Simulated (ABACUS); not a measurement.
# RaF2 in ABACUS: convergence with scf thr

Input of the first run (scf thr 0.01); the others differ in this setting and in those tied to it:

File INPUT:

```
INPUT_PARAMETERS
suffix              RaF2
calculation         scf
basis_type          pw
pseudo_dir          ./
symmetry            1
dft_functional      GGA_X_RPBE+GGA_C_PBE
ecutwfc             84
pseudo_rcut         10
nspin               1
nbands              21
ks_solver           dav
smearing_method     mv
smearing_sigma      0.00734986
scf_thr             0.01
scf_nmax            100
mixing_type         broyden
mixing_beta         0.7
cal_force           1
cal_stress          1
kpar                4
```

The input STRU:

```
ATOMIC_SPECIES
Ra 226.0254 Ra.upf
F 18.9984 F.upf

LATTICE_CONSTANT
1.8897261246

LATTICE_VECTORS
0.0000000000 3.1840000000 3.1840000000
3.1840000000 0.0000000000 3.1840000000
3.1840000000 3.1840000000 0.0000000000

ATOMIC_POSITIONS
Direct

Ra
0.0
1
0.0000000000 0.0000000000 0.0000000000 1 1 1

F
0.0
2
0.7500000000 0.7500000000 0.7500000000 1 1 1
0.2500000000 0.2500000000 0.2500000000 1 1 1
```

KPT

```
K_POINTS
0
Gamma
6 6 6 0 0 0
```

Potentials or basis: PseudoDojo NC SR 0.4.1 PBE standard, unnamed-code NC actinides, plane waves.

The run is started by

```console
$ OMP_NUM_THREADS=1 mpirun -np 4 abacus > log
```

Hardware: 4 MPI ranks on Intel(R) Xeon(R) Platinum 8488C (Sapphire Rapids) (shared host).

The values tried are 0.01, 0.001, 0.0001, 1e-05, 1e-06, 1e-07, 1e-08, 1e-10, loosest first. From which on does the gap on the mesh stay within 0.01 eV of the tightest run that finished?

From 0.0001 on.

```
scf thr  energy less the tightest run, at zero smearing (meV/atom)  pressure (GPa)  gap on the mesh (eV)  SCF cycles  CPU time (s)
   0.01                                                      10.76            9.18                 6.214           3            30
  0.001                                                       1.65            2.21                 6.276           4            36
 0.0001                                                       0.02            4.06                 6.401           6            51
  1e-05                                                       0.02            4.06                 6.401           6            56
  1e-06                                                       0.00            4.31                 6.407           7            62
  1e-07                                                       0.00            4.27                 6.406           8            43
  1e-08                                                       0.00            4.25                 6.405           9            54
  1e-10                                                       0.00            4.25                 6.405          10            74
```

Against the tightest run, the energy stays within 1 meV/atom from 0.0001 on; the pressure stays within 0.1 GPa from 1e-06 on. The tightest run that finished is the yardstick and may itself not be fully converged.

Caveat, for the tightest run too: the potentials were made for another functional, which shifts forces and pressure; spin-orbit coupling is left out, which moves the levels of the heavy elements.
